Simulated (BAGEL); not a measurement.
# C2H7NSi (SMILES C=NC[SiH3]) at HF/cc-pVDZ (density fitting with cc-pvqz-jkfit)

What is the vertical singlet–triplet gap of C2H7NSi at HF/cc-pVDZ (density fitting with cc-pvqz-jkfit)? 

The results are computed with BAGEL 1.2.2.

2 further runs of the same task are left out: 2 set aside as unsound or not needed.

### 1 The molecule

C2H7NSi has 11 atoms, charge 0, and is taken as a singlet. As SMILES, `C=NC[SiH3]`. The shape is that of a PBE0-D4/def2-TZVP optimisation. This is one conformer, not always the lowest.

Bond lengths: C1–N2 1.259 Å, N2–C3 1.436 Å, C3–Si4 1.892 Å, C1–H5 1.089 Å, C1–H6 1.099 Å, C3–H7 1.095 Å, C3–H8 1.102 Å, Si4–H9 1.487 Å, Si4–H10 1.484 Å, Si4–H11 1.488 Å. Some angles: C1–N2–C3 118.6°, N2–C3–Si4 109.5°, N2–C1–H5 119.2°, N2–C1–H6 123.3°, N2–C3–H7 109.0°, N2–C3–H8 113.6°, Si4–C3–H7 106.9°, Si4–C3–H8 109.5°, C3–Si4–H9 109.5°, C3–Si4–H10 110.5°.

### 2 The energy at HF/cc-pVDZ (density fitting with cc-pvqz-jkfit)

File hf.json:

```json
{ "bagel" : [

{
  "title" : "molecule",
  "basis" : "cc-pvdz.json",
  "df_basis" : "cc-pvqz-jkfit",
  "angstrom" : "true",
  "geometry" : [
    { "atom" : "C", "xyz" : [   -0.639400,    1.869300,    0.363900 ] },
    { "atom" : "N", "xyz" : [   -0.998600,    0.713100,    0.018000 ] },
    { "atom" : "C", "xyz" : [   -0.299000,   -0.417000,    0.562600 ] },
    { "atom" : "Si", "xyz" : [    0.706300,   -1.257400,   -0.802700 ] },
    { "atom" : "H", "xyz" : [   -1.145900,    2.733500,   -0.063200 ] },
    { "atom" : "H", "xyz" : [    0.166900,    2.059000,    1.086600 ] },
    { "atom" : "H", "xyz" : [   -1.029900,   -1.151400,    0.917900 ] },
    { "atom" : "H", "xyz" : [    0.365200,   -0.161700,    1.404500 ] },
    { "atom" : "H", "xyz" : [    1.729600,   -0.311300,   -1.319900 ] },
    { "atom" : "H", "xyz" : [   -0.179800,   -1.683000,   -1.914500 ] },
    { "atom" : "H", "xyz" : [    1.389900,   -2.450100,   -0.232400 ] }
  ]
},
{ "title" : "hf" },
{ "title" : "print", "file" : "orbitals.molden", "orbitals" : "true" }

]}
```

The basis set cc-pVDZ is read from a file made from the Basis Set Exchange's data (not shown).

Run with:

```
$ BAGEL_NUM_THREADS=1 BAGEL hf.json > hf.out
```

Output:

```text
* using 1 threads per process

  ===============================================================
  ===============================================================

  *** Geometry ***

  { "atom" : "C", "xyz" : [     -1.208291,      3.532465,      0.687671 ] },
  { "atom" : "N", "xyz" : [     -1.887081,      1.347564,      0.034015 ] },
  { "atom" : "C", "xyz" : [     -0.565028,     -0.788016,      1.063160 ] },
  { "atom" : "Si", "xyz" : [      1.334714,     -2.376142,     -1.516883 ] },
  { "atom" : "H", "xyz" : [     -2.165437,      5.165566,     -0.119431 ] },
  { "atom" : "H", "xyz" : [      0.315395,      3.890946,      2.053376 ] },
  { "atom" : "H", "xyz" : [     -1.946229,     -2.175831,      1.734580 ] },
  { "atom" : "H", "xyz" : [      0.690128,     -0.305569,      2.654120 ] },
  { "atom" : "H", "xyz" : [      3.268470,     -0.588272,     -2.494250 ] },
  { "atom" : "H", "xyz" : [     -0.339773,     -3.180409,     -3.617881 ] },
  { "atom" : "H", "xyz" : [      2.626530,     -4.630018,     -0.439172 ] },

  Number of auxiliary basis functions:      823

  Since a DF basis is specified, we compute 2- and 3-index integrals:
    o Being stored without compression. Storage requirement is 0.059 GB

  Number of basis functions:       95
  Number of electrons      :       40

    * METHOD: MOLECULE                             1.14

  *** RHF ***

  === Nuclear Repulsion ===
   156.4613242673

      * DIIS with orbital gradients will be used.

  === RHF iteration (cc-pvdz.json) ===
      0       -423.01184954          0.01268917           0.17
      1       -423.12422483          0.00788345           0.17
      2       -423.15911665          0.00183144           0.17
      3       -423.16213446          0.00048331           0.17
      4       -423.16232311          0.00011829           0.21
      5       -423.16234780          0.00004714           0.20
      6       -423.16235212          0.00001778           0.17
      7       -423.16235267          0.00000567           0.19
      8       -423.16235272          0.00000179           0.18
      9       -423.16235272          0.00000047           0.17
     10       -423.16235272          0.00000014           0.19
     11       -423.16235272          0.00000007           0.17
     12       -423.16235272          0.00000002           0.19
     13       -423.16235272          0.00000001           0.17
    * SCF iteration converged.

    * Permanent dipole moment:
           (   -0.318649,    -0.252491,    -0.498497) a.u.

    * METHOD: HF                                   2.92

    * METHOD: PRINT                                0.02

  ===============================================================
```

Run time: 4.5 s. Hardware: 1 thread of Intel Xeon Platinum 8259CL at 2.50GHz (Skylake/Cascade Lake), shared host; peak memory 0.2 GiB.

### 3 The triplet, same level

File calc.json:

```json
{ "bagel" : [

{
  "title" : "molecule",
  "basis" : "cc-pvdz.json",
  "df_basis" : "cc-pvqz-jkfit",
  "angstrom" : true,
  "geometry" : [
    { "atom" : "C", "xyz" : [   -0.639400,    1.869300,    0.363900 ] },
    { "atom" : "N", "xyz" : [   -0.998600,    0.713100,    0.018000 ] },
    { "atom" : "C", "xyz" : [   -0.299000,   -0.417000,    0.562600 ] },
    { "atom" : "Si", "xyz" : [    0.706300,   -1.257400,   -0.802700 ] },
    { "atom" : "H", "xyz" : [   -1.145900,    2.733500,   -0.063200 ] },
    { "atom" : "H", "xyz" : [    0.166900,    2.059000,    1.086600 ] },
    { "atom" : "H", "xyz" : [   -1.029900,   -1.151400,    0.917900 ] },
    { "atom" : "H", "xyz" : [    0.365200,   -0.161700,    1.404500 ] },
    { "atom" : "H", "xyz" : [    1.729600,   -0.311300,   -1.319900 ] },
    { "atom" : "H", "xyz" : [   -0.179800,   -1.683000,   -1.914500 ] },
    { "atom" : "H", "xyz" : [    1.389900,   -2.450100,   -0.232400 ] }
  ]
},
{
  "title" : "uhf",
  "nopen" : 2
},
{
  "title" : "print",
  "file" : "orbitals.molden",
  "orbitals" : true
}

]}
```

The basis set cc-pVDZ is read from a file made from the Basis Set Exchange's data (not shown).

Run with:

```
$ BAGEL_NUM_THREADS=1 BAGEL calc.json > calc.out
```

Output:

```text
* using 1 threads per process

  ===============================================================
  ===============================================================

  *** Geometry ***

  { "atom" : "C", "xyz" : [     -1.208291,      3.532465,      0.687671 ] },
  { "atom" : "N", "xyz" : [     -1.887081,      1.347564,      0.034015 ] },
  { "atom" : "C", "xyz" : [     -0.565028,     -0.788016,      1.063160 ] },
  { "atom" : "Si", "xyz" : [      1.334714,     -2.376142,     -1.516883 ] },
  { "atom" : "H", "xyz" : [     -2.165437,      5.165566,     -0.119431 ] },
  { "atom" : "H", "xyz" : [      0.315395,      3.890946,      2.053376 ] },
  { "atom" : "H", "xyz" : [     -1.946229,     -2.175831,      1.734580 ] },
  { "atom" : "H", "xyz" : [      0.690128,     -0.305569,      2.654120 ] },
  { "atom" : "H", "xyz" : [      3.268470,     -0.588272,     -2.494250 ] },
  { "atom" : "H", "xyz" : [     -0.339773,     -3.180409,     -3.617881 ] },
  { "atom" : "H", "xyz" : [      2.626530,     -4.630018,     -0.439172 ] },

  Number of auxiliary basis functions:      823

  Since a DF basis is specified, we compute 2- and 3-index integrals:
    o Being stored without compression. Storage requirement is 0.059 GB

  Number of basis functions:       95
  Number of electrons      :       40

    * METHOD: MOLECULE                             1.07

  *** Open-shell HF ***

  === Nuclear Repulsion ===
   156.4613242673

      * DIIS with orbital gradients will be used.

  === UHF iteration (cc-pvdz.json) ===
      0       -422.84366741          0.02338764           0.36
      1       -422.98569214          0.01157947           0.34
      2       -423.01417087          0.00623656           0.35
      3       -423.02278223          0.00212594           0.34
      4       -423.02622717          0.00083507           0.34
      5       -423.02669990          0.00035937           0.34
      6       -423.02689849          0.00011889           0.35
      7       -423.02693320          0.00007450           0.36
      8       -423.02694901          0.00005177           0.34
      9       -423.02695555          0.00004534           0.34
[... 21 lines of this table left out ...]
     31       -423.02703529          0.00000003           0.34
     32       -423.02703529          0.00000002           0.34
     33       -423.02703529          0.00000001           0.34
     34       -423.02703529          0.00000001           0.34
    * SCF iteration converged.

    * S^2 (UHF) is 2.0185

    * Permanent dipole moment:
           (   -0.120492,     0.349096,    -0.240427) a.u.

    * METHOD: UHF                                 12.46

    * METHOD: PRINT                                0.02

  ===============================================================
```

Wall time 14 s (1 thread of Intel Xeon Platinum 8259CL at 2.50GHz (Skylake/Cascade Lake), shared host); peak memory 0.2 GiB.

### 4 Summary of results

Level: HF/cc-pVDZ (density fitting with cc-pvqz-jkfit).

```
                                        quantity          value
                           singlet: total energy  -423.16235 Eh
                          singlet: dipole moment         1.64 D
                            singlet: HOMO energy      -10.63 eV
                            singlet: LUMO energy        3.99 eV
                          singlet: HOMO–LUMO gap       14.62 eV
                           triplet: total energy  -423.02704 Eh
                          triplet: dipole moment         1.12 D
                                   triplet: ⟨S²⟩          2.018
vertical energy of the triplet above the singlet       3.682 eV
```

**Reading.** At this shape the triplet lies 3.68 eV (355 kJ/mol) above the singlet.
